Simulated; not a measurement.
# Sc4Si: properties of a relaxed candidate, part 2 of 3

Aim: for this structure of Sc4Si, compute bands, density of states and charges, tighten the relaxation and compute its phonons.

DFT PBE, scalar-relativistic, plane waves, PAW.

### 3 Relaxing to 0.001 eV/Å, on the response runs' mesh and smearing

The input, input.yaml:

```yaml
crystal:
  lattice:
    - [5.6639289, 0.0, 0.0]
    - [2.6740636, 5.0303707, 0.0]
    - [2.1098739, 1.2321311, 7.6793811]
  atoms:
    - { symbol: Sc, position: [0.836543, 0.3236, 0.500957] }
    - { symbol: Sc, position: [0.10228, 0.091604, 0.121194] }
    - { symbol: Sc, position: [0.447851, 0.955072, 0.698915] }
    - { symbol: Sc, position: [0.594834, 0.583985, 0.13278] }
    - { symbol: Sc, position: [0.552149, 0.044928, 0.301085] }
    - { symbol: Sc, position: [0.405166, 0.416015, 0.86722] }
    - { symbol: Sc, position: [0.163457, 0.6764, 0.499043] }
    - { symbol: Sc, position: [0.89772, 0.908396, 0.878806] }
    - { symbol: Si, position: [0.923925, 0.424215, 0.799701] }
    - { symbol: Si, position: [0.076075, 0.575785, 0.200299] }
basis:
  ecutwfc: 420
kpoints:
  mp_grid: { grid: [8, 8, 6] }
hamiltonian:
  xc: pbe
scf:
  occupations: { method: fermi_dirac, width: 0.15 }
output:
  forces: true
  stress: true
  eigenvalues: true
relax:
  adjacent_minimum: "off"
  f_tol: 0.001
  max_steps: 60
  cell: { stress_tol: 0.01 }
```

Command:

```
dft run input.yaml --threads 4 --pin off --max-ram 8192MiB --backend cpu --events-out ev --progress --plain --runs-dir out
```

What it wrote:

```text
Warning: RAYON_NUM_THREADS=4 ignored (pool sized by the plan → 4); use --threads N
band count auto-derived: 60 (N_el = 96.0; filled up to band 48; 58 by the electrons, moments and atoms)
Engine: dft, aarch64-unknown-linux-gnu
Pseudopotentials: kind: paw
Pseudopotential: Sc, paw, valence charge 11, recommended cutoff 420 eV (normal), Sc.paw
Pseudopotential: Si, paw, valence charge 4, recommended cutoff 420 eV (normal), Si.paw
Functional definition: PBE
  parameter kappa = 0.804
  parameter beta = 0.06672455060314922
  exchange = pbe_x(kappa = kappa, mu = beta*pi^2/3)
  correlation = pbe_c(beta = beta)
Crystal: 10 atoms, lattice volume = 218.798 Å³
Basis set: ecut = 420 eV, 4281 PW (Γ), exchange–correlation on 80×80×108 points (8 copies of the dense FFT grid, shifted against one another)
Bands: 60, of which v1, the nominal top of the filled ones, is band 48 counted from 1 (47 counted from 0)
Symmetry: 2 space group operations
Space group: P-1 (ITA 2), of the structure as read, at distance tolerance 6.0e-5 Å
k-points: 196 of 384
Non-local potential: Sc, projectors of the file, l = 0: 3, l = 1: 2, l = 2: 3, l = 3: 1
Non-local potential: Si, projectors of the file, l = 0: 2, l = 1: 2, l = 2: 2
PAW form: soft (Blöchl's): semilocal exchange-correlation on the pseudo side does not see the compensation charge
PAW one-centre angular grid: Sc, 590 points (default); XC on 64 Gauss nodes
PAW one-centre angular grid: Si, 110 points (default); XC on 64 Gauss nodes
Initial density: superposition of atomic densities (neutral atoms: chi_scale 0, normalization atom), corrected by the library's trained network
Initial wavefunctions: pseudopotential atomic-orbital guess
Functional: x = pbe(κ = 0.804, μ = 0.2195149727645171), c = pbe(β = 0.06672455060314922)
SCF iter   1: F=—  HF=-18361.977062 eV  |F-HF|=—  |Δ(HF+E_count)|=         —  Δρ=4.55e-3  dr2=1.69e-1  ethr=1.77e-3  ⟨swp⟩=6.5  Hψ=48478  notcnv=0
preconditioner: auto → Kerker (q_TF=auto, 2.378 Å⁻¹)  [metal: Δε(μ)=0.001 eV  Ē_g=3.242 eV  σ=0.150 eV  W_gap=0.00  n_scr=46 (ndim 8)  ℏωp=14.2 eV  f_vac=0.000  D(μ)=13.35/eV (n_scr^D=132)]
SCF iter   2: F=—  HF=-18361.970055 eV  |F-HF|=—  |Δ(HF+E_count)|=   7.01e-3  Δρ=1.95e-3  dr2=2.35e-2  ethr=1.76e-4  ⟨swp⟩=1.0  Hψ=13533  notcnv=0
SCF iter   3: F=—  HF=-18361.968639 eV  |F-HF|=—  |Δ(HF+E_count)|=   1.42e-3  Δρ=5.41e-4  dr2=8.04e-4  ethr=2.45e-5  ⟨swp⟩=2.0  Hψ=12900  notcnv=0
SCF iter   4: F=—  HF=-18361.968661 eV  |F-HF|=—  |Δ(HF+E_count)|=   2.17e-5  Δρ=1.74e-4  dr2=9.25e-5  ethr=8.37e-7  ⟨swp⟩=2.0  Hψ=16061  notcnv=0
SCF iter   5: F=—  HF=-18361.968802 eV  |F-HF|=—  |Δ(HF+E_count)|=   1.42e-4  Δρ=3.54e-5  dr2=3.45e-6  ethr=9.64e-8  ⟨swp⟩=2.7  Hψ=21715  notcnv=0
SCF iter   6: F=—  HF=-18361.968802 eV  |F-HF|=—  |Δ(HF+E_count)|=   4.13e-8  Δρ=8.81e-6  dr2=2.25e-7  ethr=3.59e-9  ⟨swp⟩=2.1  Hψ=14682  notcnv=0
SCF iter   7: F=-18361.968802 eV  HF=-18361.968802 eV  |F-HF|=1.36e-8  |Δ(HF+E_count)|=   7.10e-9  Δρ=2.41e-6  dr2=2.07e-8  ethr=1.04e-10  ⟨swp⟩=7.1  Hψ=39282  notcnv=0
SCF 1 converged in 7 iterations: F = -18361.968802 eV  dr2 = 2.07e-8
relax step   1: F+E_penalty+E_count = -18361.96880243 eV  Δ(F+E_penalty+E_count) = +0.000e0 eV  max|allowed force component| = 9.008e-2 eV/Å  Δτ_max = 0.0000 Å  P = +0.210 GPa  Ω = 218.798 Å³  (7 SCF iters, dr2 threshold 1.00e-7 eV, accepted)
Crystal: 10 atoms, lattice volume = 219.855 Å³
Basis set: ecut = 420 eV, 4299 PW (Γ), exchange–correlation on 80×80×108 points (8 copies of the dense FFT grid, shifted against one another)
Initial density: handed on by an earlier stage of this run
Initial wavefunctions: those handed on with the density
iter 1 solved again at ethr=1.92e-4 eV; its pass at ethr=3.10e-3 eV (dr2=1.84e-1 eV) is discarded
SCF iter   1: F=—  HF=-18361.985187 eV  |F-HF|=—  |Δ(HF+E_count)|=         —  Δρ=3.23e-3  dr2=1.82e-1  ethr=1.92e-4  ⟨swp⟩=1.0  Hψ=45054  notcnv=0
preconditioner: auto → Kerker (q_TF=auto, 2.376 Å⁻¹)  [metal: Δε(μ)=0.000 eV  Ē_g=3.230 eV  σ=0.150 eV  W_gap=0.00  n_scr=46 (ndim 8)  ℏωp=14.2 eV  f_vac=0.000  D(μ)=13.88/eV (n_scr^D=140)]
SCF iter   2: F=—  HF=-18361.975924 eV  |F-HF|=—  |Δ(HF+E_count)|=   9.26e-3  Δρ=1.28e-3  dr2=3.17e-2  ethr=1.90e-4  ⟨swp⟩=1.0  Hψ=11760  notcnv=0
SCF iter   3: F=—  HF=-18361.973571 eV  |F-HF|=—  |Δ(HF+E_count)|=   2.35e-3  Δρ=3.55e-4  dr2=5.93e-4  ethr=3.30e-5  ⟨swp⟩=1.4  Hψ=11902  notcnv=0
SCF iter   4: F=—  HF=-18361.973504 eV  |F-HF|=—  |Δ(HF+E_count)|=   6.72e-5  Δρ=5.66e-5  dr2=1.05e-5  ethr=6.18e-7  ⟨swp⟩=2.0  Hψ=16325  notcnv=0
SCF iter   5: F=—  HF=-18361.973592 eV  |F-HF|=—  |Δ(HF+E_count)|=   8.80e-5  Δρ=1.76e-5  dr2=1.07e-6  ethr=1.10e-8  ⟨swp⟩=2.0  Hψ=15299  notcnv=0
SCF iter   6: F=-18361.973592 eV  HF=-18361.973592 eV  |F-HF|=2.52e-8  |Δ(HF+E_count)|=   8.13e-8  Δρ=4.51e-6  dr2=6.11e-8  ethr=5.28e-10  ⟨swp⟩=7.7  Hψ=43006  notcnv=0
SCF 2 converged in 6 iterations: F = -18361.973592 eV  dr2 = 6.11e-8
relax step   2: F+E_penalty+E_count = -18361.97359152 eV  Δ(F+E_penalty+E_count) = -4.789e-3 eV  max|allowed force component| = 4.276e-2 eV/Å  Δτ_max = 0.0318 Å  P = -0.085 GPa  Ω = 219.855 Å³  energy of the carried Pulay correction = -1.713e-4 eV  (6 SCF iters, dr2 threshold 5.07e-7 eV, accepted)
Crystal: 10 atoms, lattice volume = 219.728 Å³
Basis set: ecut = 420 eV, 4293 PW (Γ), exchange–correlation on 80×80×108 points (8 copies of the dense FFT grid, shifted against one another)
iter 1 solved again at ethr=3.39e-6 eV; its pass at ethr=3.10e-3 eV (dr2=3.25e-3 eV) is discarded
SCF iter   1: F=—  HF=-18361.975721 eV  |F-HF|=—  |Δ(HF+E_count)|=         —  Δρ=5.16e-4  dr2=3.27e-3  ethr=3.39e-6  ⟨swp⟩=3.1  Hψ=55698  notcnv=0
preconditioner: auto → Kerker (q_TF=auto, 2.377 Å⁻¹)  [metal: Δε(μ)=0.003 eV  Ē_g=3.224 eV  σ=0.150 eV  W_gap=0.00  n_scr=46 (ndim 8)  ℏωp=14.2 eV  f_vac=0.000  D(μ)=13.75/eV (n_scr^D=140)]
SCF iter   2: F=—  HF=-18361.975525 eV  |F-HF|=—  |Δ(HF+E_count)|=   1.96e-4  Δρ=2.50e-4  dr2=6.20e-4  ethr=3.39e-6  ⟨swp⟩=1.0  Hψ=11760  notcnv=0
SCF iter   3: F=—  HF=-18361.975452 eV  |F-HF|=—  |Δ(HF+E_count)|=   7.27e-5  Δρ=6.26e-5  dr2=1.94e-5  ethr=6.46e-7  ⟨swp⟩=1.3  Hψ=11859  notcnv=0
SCF iter   4: F=—  HF=-18361.975538 eV  |F-HF|=—  |Δ(HF+E_count)|=   8.54e-5  Δρ=1.42e-5  dr2=7.44e-7  ethr=2.02e-8  ⟨swp⟩=2.0  Hψ=15613  notcnv=0
iter 5 did not close the SCF: its close was put off for the readings that it lacked (scf_convergence_deferred on its scf_iter line)
SCF iter   5: F=-18361.975538 eV  HF=-18361.975538 eV  |F-HF|=1.40e-8  |Δ(HF+E_count)|=   5.02e-8  Δρ=3.29e-6  dr2=2.88e-8  ethr=7.75e-10  ⟨swp⟩=2.0  Hψ=14802  notcnv=0
SCF iter   6: F=-18361.975538 eV  HF=-18361.975538 eV  |F-HF|=1.16e-9  |Δ(HF+E_count)|=   3.94e-9  Δρ=7.49e-7  dr2=1.76e-9  ethr=3.00e-11  ⟨swp⟩=1.8  Hψ=39173  notcnv=0
SCF 3 converged in 6 iterations: F = -18361.975538 eV  dr2 = 1.76e-9
relax step   3: F+E_penalty+E_count = -18361.97553784 eV  Δ(F+E_penalty+E_count) = -1.946e-3 eV  max|allowed force component| = 1.630e-2 eV/Å  Δτ_max = 0.0119 Å  P = -0.055 GPa  Ω = 219.728 Å³  energy of the carried Pulay correction = -1.507e-4 eV  (6 SCF iters, dr2 threshold 1.55e-7 eV, accepted)
[... 11 lines left out ...]
relax step   4: F+E_penalty+E_count = -18361.97721155 eV  Δ(F+E_penalty+E_count) = -1.674e-3 eV  max|allowed force component| = 4.782e-3 eV/Å  Δτ_max = 0.0390 Å  P = +0.050 GPa  Ω = 219.403 Å³  energy of the carried Pulay correction = -9.813e-5 eV  (6 SCF iters, dr2 threshold 2.83e-8 eV, accepted)
[... 12 lines left out ...]
relax step   5: F+E_penalty+E_count = -18361.97747574 eV  Δ(F+E_penalty+E_count) = -2.642e-4 eV  max|allowed force component| = 1.450e-3 eV/Å  Δτ_max = 0.0084 Å  P = -0.002 GPa  Ω = 219.566 Å³  energy of the carried Pulay correction = -1.244e-4 eV  (6 SCF iters, dr2 threshold 4.03e-8 eV, accepted)
[... 11 lines left out ...]
relax step   6: F+E_penalty+E_count = -18361.97748728 eV  Δ(F+E_penalty+E_count) = -1.154e-5 eV  max|allowed force component| = 2.007e-4 eV/Å  Δτ_max = 0.0018 Å  P = +0.000 GPa  Ω = 219.558 Å³  energy of the carried Pulay correction = -1.233e-4 eV  (6 SCF iters, dr2 threshold 6.42e-10 eV, accepted)
Initial wavefunctions: pseudopotential atomic-orbital guess (no wavefunctions were taken with the density)
iter 1 solved again at ethr=1.21e-6 eV; its pass at ethr=3.10e-3 eV (dr2=1.16e-3 eV) is discarded
SCF iter   1: F=—  HF=-18361.977521 eV  |F-HF|=—  |Δ(HF+E_count)|=         —  Δρ=1.10e-5  dr2=2.83e-8  ethr=1.21e-6  ⟨swp⟩=3.3  Hψ=72333  notcnv=0
eigensolver tolerance schedule: the retry pair's looser diagonalisation over-reported the residual by 40944.60 of it (diagonalisation noise at an unbounded share of the residual, at the tolerance the schedule requests for it); recorded, not acted on — ethr = c·dr2/N_el stays at c = 1.0e-1
SCF iter   2: F=—  HF=-18361.977617 eV  |F-HF|=—  |Δ(HF+E_count)|=   9.64e-5  Δρ=5.98e-6  dr2=8.26e-9  ethr=2.94e-11  ⟨swp⟩=3.4  Hψ=31640  notcnv=0
SCF iter   3: F=—  HF=-18361.977617 eV  |F-HF|=—  |Δ(HF+E_count)|=   7.75e-8  Δρ=7.42e-7  dr2=3.61e-10  ethr=8.60e-12  ⟨swp⟩=2.0  Hψ=21304  notcnv=0
SCF iter   4: F=—  HF=-18361.977617 eV  |F-HF|=—  |Δ(HF+E_count)|=  8.33e-10  Δρ=1.78e-7  dr2=3.05e-11  ethr=1.00e-12  ⟨swp⟩=2.3  Hψ=15320  notcnv=0
iter 5 did not close the SCF: its close was put off for the readings that it lacked (scf_convergence_deferred on its scf_iter line)
SCF iter   5: F=-18361.977617 eV  HF=-18361.977617 eV  |F-HF|=0.00e0  |Δ(HF+E_count)|=  2.55e-11  Δρ=4.85e-8  dr2=3.34e-12  ethr=1.00e-12  ⟨swp⟩=1.0  Hψ=11760  notcnv=0
iter 6 did not close the SCF: its close was put off for the readings that it lacked (scf_convergence_deferred on its scf_iter line)
SCF iter   6: F=-18361.977617 eV  HF=-18361.977617 eV  |F-HF|=3.64e-12  |Δ(HF+E_count)|=    0.00e0  Δρ=1.34e-8  dr2=2.98e-13  ethr=1.00e-12  ⟨swp⟩=1.0  Hψ=11760  notcnv=0
iter 7 did not close the SCF: its close was put off for the readings that it lacked (scf_convergence_deferred on its scf_iter line)
SCF iter   7: F=-18361.977617 eV  HF=-18361.977617 eV  |F-HF|=3.64e-12  |Δ(HF+E_count)|=  3.64e-12  Δρ=4.14e-9  dr2=3.14e-14  ethr=1.00e-12  ⟨swp⟩=1.0  Hψ=11760  notcnv=0
iter 8 did not close the SCF: its close was put off for the readings that it lacked (scf_convergence_deferred on its scf_iter line)
SCF iter   8: F=-18361.977617 eV  HF=-18361.977617 eV  |F-HF|=0.00e0  |Δ(HF+E_count)|=    0.00e0  Δρ=1.24e-9  dr2=2.54e-15  ethr=1.00e-12  ⟨swp⟩=1.0  Hψ=11760  notcnv=0
SCF iter   9: F=-18361.977617 eV  HF=-18361.977617 eV  |F-HF|=0.00e0  |Δ(HF+E_count)|=  3.64e-12  Δρ=3.11e-10  dr2=1.54e-16  ethr=1.00e-12  ⟨swp⟩=2.1  Hψ=27486  notcnv=0
SCF 7 converged in 9 iterations: F = -18361.977617 eV  dr2 = 1.54e-16
relax step   7: F+E_penalty+E_count = -18361.97761707 eV  Δ(F+E_penalty+E_count) = -1.298e-4 eV  max|allowed force component| = 2.007e-4 eV/Å  Δτ_max = 0.0000 Å  P = +0.000 GPa  Ω = 219.558 Å³  stress off target by 1.22e-3 GPa  SCF on the basis re-selected at this cell (its energy is not comparable with the rows above)  (9 SCF iters)
basis re-selected at this cell: Δ(F+E_penalty+E_count) = -1.298e-4 eV, ΔP = +0.000 GPa vs the last step (what re-selecting the basis moved, of the pressure what is left beyond the Pulay correction that the steps carried, after the strain that the cell walked since its last selection, with what the two solves' SCF thresholds leave and, on support functions, any second-order correction that the steps lacked; it is no measure of the basis error at this ecutwfc). This SCF's stress stands 1.22e-3 GPa from its target on what of the cell is left free (relax.cell.stress_tol is 1.00e-2 GPa) and its largest allowed force component is 2.01e-4 eV/Å (relax.f_tol is 1.00e-3 eV/Å): within both
SCF converged after 9 iterations
Free energy (F): -18361.977617 eV
Harris-Foulkes:  -18361.977617 eV  (|F-HF|=0.00e0)
Internal energy: -18360.961116 eV  (E = F + TS)
E sigma→0 (E₀):  -18361.469367 eV
Entropy (-TS):   -1.016501 eV (-101.650 meV/atom)
Fermi energy:    9.644557 eV
--- Per-component energies (eV) ---
  E_band       = -1281.863414
  E_kinetic    = 2168.619276
  E_local      = -6864.765411  (includes V_loc(G=0)·N_el)
  E_nonlocal   = 715.072156
  E_hartree    = 2380.433799
  E_xc         = -946.338923
  E_vxc        = -1128.546304  (∫ρ·V_xc dr)
  E_paw        = -8669.279844  (= ΣΔE_a)
  E_vpaw       = -933.110821  (= ΣTr[D̂ρ^β])
  E_aug_tail   = 0.000091  (compensation charges beyond the density's cutoff)
  E_ewald      = -7144.702261
  E_smearing   = -1.016501  (= −TS)
  E_closure    = -0.000000  (closes the sum)
  Σ components = -18361.977617   (vs F -18361.977617, Δ=0.00e0)
--- Forces (eV/Å), atoms counted from 1 ---
  atom   1  Sc     0.00020072     0.00007966     0.00010836
  atom   2  Sc    -0.00011865     0.00017758    -0.00002366
  atom   3  Sc     0.00008530    -0.00015294     0.00000091
  atom   4  Sc     0.00003465     0.00003772    -0.00016283
  atom   5  Sc    -0.00008530     0.00015294    -0.00000091
  atom   6  Sc    -0.00003465    -0.00003772     0.00016283
  atom   7  Sc    -0.00020072    -0.00007966    -0.00010836
  atom   8  Sc     0.00011865    -0.00017758     0.00002366
  atom   9  Si     0.00003663    -0.00006722     0.00015192
  atom  10  Si    -0.00003663     0.00006722    -0.00015192
  max |Σ_I F_I| component: 1.36e-20 eV/Å
--- Stress (GPa, compression-positive) ---
        0.001184       0.000163       0.000162
        0.000163      -0.000918      -0.000100
        0.000162      -0.000100       0.000031
  P = ⅓ Tr σ = 0.0001 GPa (0.001 kbar)
--- Band table (eV; the first three rows and the last of 196) ---
  k-point 0: bands = ["-39.8635", "-39.8413", "-39.8388", "-39.8174", "-39.6514", "-39.6160", "-39.5638", "-39.5629", "-18.6447", "-18.6357", "-18.5925", "-18.5484", "-18.5279", "-18.5138", "-18.5005", "-18.4788", "-18.4721", "-18.4633", "-18.4349", "-18.4048", "-18.3856", "-18.3762", "-18.3105", "-18.2954", "-18.2732", "-18.2711", "-18.1668", "-18.1634", "-18.1199", "-18.1142", "-18.0156", "-17.9891", "1.3917", "2.3518", "5.9744", "6.8911", "7.3867", "7.6324", "7.7563", "7.8758", "8.0478", "8.4939", "8.5840", "8.7262", "8.9069", "9.1315", "9.2195", "9.3195", "9.5104", "9.6816", "9.9354", "10.0283", "10.0668", "10.3108", "10.6679", "10.8693", "11.0285", "11.0450", "11.4783", "11.5970"]
  k-point 1: bands = ["-39.8632", "-39.8416", "-39.8388", "-39.8174", "-39.6515", "-39.6159", "-39.5638", "-39.5629", "-18.6449", "-18.6353", "-18.5958", "-18.5485", "-18.5254", "-18.5139", "-18.4999", "-18.4761", "-18.4726", "-18.4652", "-18.4367", "-18.4048", "-18.3876", "-18.3758", "-18.3020", "-18.2952", "-18.2729", "-18.2714", "-18.1731", "-18.1625", "-18.1195", "-18.1146", "-18.0158", "-17.9889", "1.4337", "2.2934", "5.9723", "6.8690", "7.4606", "7.6104", "7.7573", "7.8749", "8.1064", "8.4033", "8.5904", "8.7762", "8.9421", "9.0838", "9.1762", "9.3266", "9.5274", "9.6731", "9.8443", "10.0005", "10.1927", "10.3593", "10.6960", "10.7682", "11.0098", "11.1591", "11.4572", "11.5436"]
  k-point 2: bands = ["-39.8625", "-39.8423", "-39.8388", "-39.8174", "-39.6516", "-39.6157", "-39.5638", "-39.5630", "-18.6451", "-18.6347", "-18.6012", "-18.5483", "-18.5206", "-18.5137", "-18.5003", "-18.4760", "-18.4723", "-18.4703", "-18.4328", "-18.4050", "-18.3918", "-18.3755", "-18.3015", "-18.2765", "-18.2761", "-18.2682", "-18.1899", "-18.1601", "-18.1186", "-18.1154", "-18.0160", "-17.9887", "1.5396", "2.1554", "5.9715", "6.8326", "7.5363", "7.6542", "7.7541", "7.8813", "8.1487", "8.3522", "8.5894", "8.8064", "8.9456", "9.0831", "9.1862", "9.2168", "9.5278", "9.6434", "9.7849", "10.0301", "10.2615", "10.4729", "10.6688", "10.7800", "11.0061", "11.1537", "11.4163", "11.5286"]
  k-point 195: bands = ["-39.8578", "-39.8397", "-39.8340", "-39.8252", "-39.6367", "-39.6351", "-39.5810", "-39.5458", "-18.6406", "-18.6330", "-18.5731", "-18.5484", "-18.5218", "-18.5196", "-18.4812", "-18.4776", "-18.4418", "-18.4373", "-18.4138", "-18.4114", "-18.4088", "-18.3879", "-18.3335", "-18.3284", "-18.3079", "-18.2341", "-18.1709", "-18.1535", "-18.1463", "-18.1254", "-18.0049", "-18.0038", "2.2340", "2.3138", "5.5639", "5.9853", "6.7188", "7.3535", "7.5096", "7.6348", "7.9222", "7.9585", "8.3176", "9.1180", "9.2062", "9.2302", "9.5016", "9.7483", "9.9741", "10.0367", "10.0376", "10.1223", "10.1773", "10.1957", "10.3410", "10.3452", "10.7610", "11.4411", "11.4835", "11.5784"]
--- Relaxed structure (6 steps of the walk, 6 accepted, 1 SCFs on fresh bases) ---
  F+E_penalty+E_count = -18361.97761707 eV   max|allowed force component| = 2.007e-4 eV/Å   (the final SCF, on the basis selected at the relaxed cell)
  cell:  # Å, volume = 219.5584 Å³
    - [5.700963748518948, 0.008373538841046338, -0.004927027293715646]
    - [2.698985442644837, 5.021886656085204, 0.0084145201170898]
    - [2.1188110951023518, 1.248600695296131, 7.675827356927625]
  atoms:
    - { symbol: Sc, position: [0.8296910764947953, 0.32963326067753085, 0.5009393711265686] }
    - { symbol: Sc, position: [0.09327374880659063, 0.09317184218724561, 0.12485493471194632] }
    - { symbol: Sc, position: [0.4511412499236137, 0.9512691700013798, 0.7019476355574994] }
    - { symbol: Sc, position: [0.5932347199171868, 0.5931091671953467, 0.1249217025801904] }
    - { symbol: Sc, position: [0.548858750076386, 0.04873082999862054, 0.2980523644425007] }
    - { symbol: Sc, position: [0.4067652800828132, 0.4068908328046533, 0.8750782974198098] }
    - { symbol: Sc, position: [0.17030892350520432, 0.670366739322469, 0.49906062887343156] }
    - { symbol: Sc, position: [0.9067262511934086, 0.9068281578127544, 0.8751450652880539] }
    - { symbol: Si, position: [0.9248098471198097, 0.4248511034218534, 0.7985756704331166] }
    - { symbol: Si, position: [0.0751901528801901, 0.5751488965781467, 0.20142432956688353] }
```

Run time: 5.7 min. Hardware: 4 threads of Arm Neoverse V1, shared host; peak memory 1.9 GiB.

Relaxation path:

```
step  energy from step 1 (eV/cell)  largest force component (eV/Å)  pressure (GPa)  volume (Å³)
   1                        0.0000                          0.0901            0.21       218.80
   2                       -0.0048                          0.0428           -0.09       219.86
   3                       -0.0067                          0.0163           -0.06       219.73
   4                       -0.0084                          0.0048            0.05       219.40
   5                       -0.0087                          0.0014            0.00       219.57
   6                       -0.0087                          0.0002            0.00       219.56
   7                       -0.0088                          0.0002            0.00       219.56
```

Step 1 is the start. Step 7 repeats the geometry before it on a plane-wave basis chosen anew for that cell, so its energy need not be comparable with the rows above.

|  | before | after | change |
| --- | --- | --- | --- |
| a (Å) | 5.664 | 5.701 | +0.7 % |
| b (Å) | 5.697 | 5.701 | +0.1 % |
| c (Å) | 8.059 | 8.060 | 0.0 % |
| α (°) | 75.05 | 74.79 | -0.3 % |
| β (°) | 74.82 | 74.79 | 0.0 % |
| γ (°) | 62.01 | 61.66 | -0.6 % |
| volume (Å³/atom) | 21.88 | 21.96 | +0.3 % |
| shortest distance (Å) | 2.823 | 2.826 | +0.1 % |
| space group (0.01 Å) | P-1 | C2/m | changed |

Forces and stress were held to the start's 2 operations: a distortion of lower symmetry was not tested.

[end of part 2 of 3]
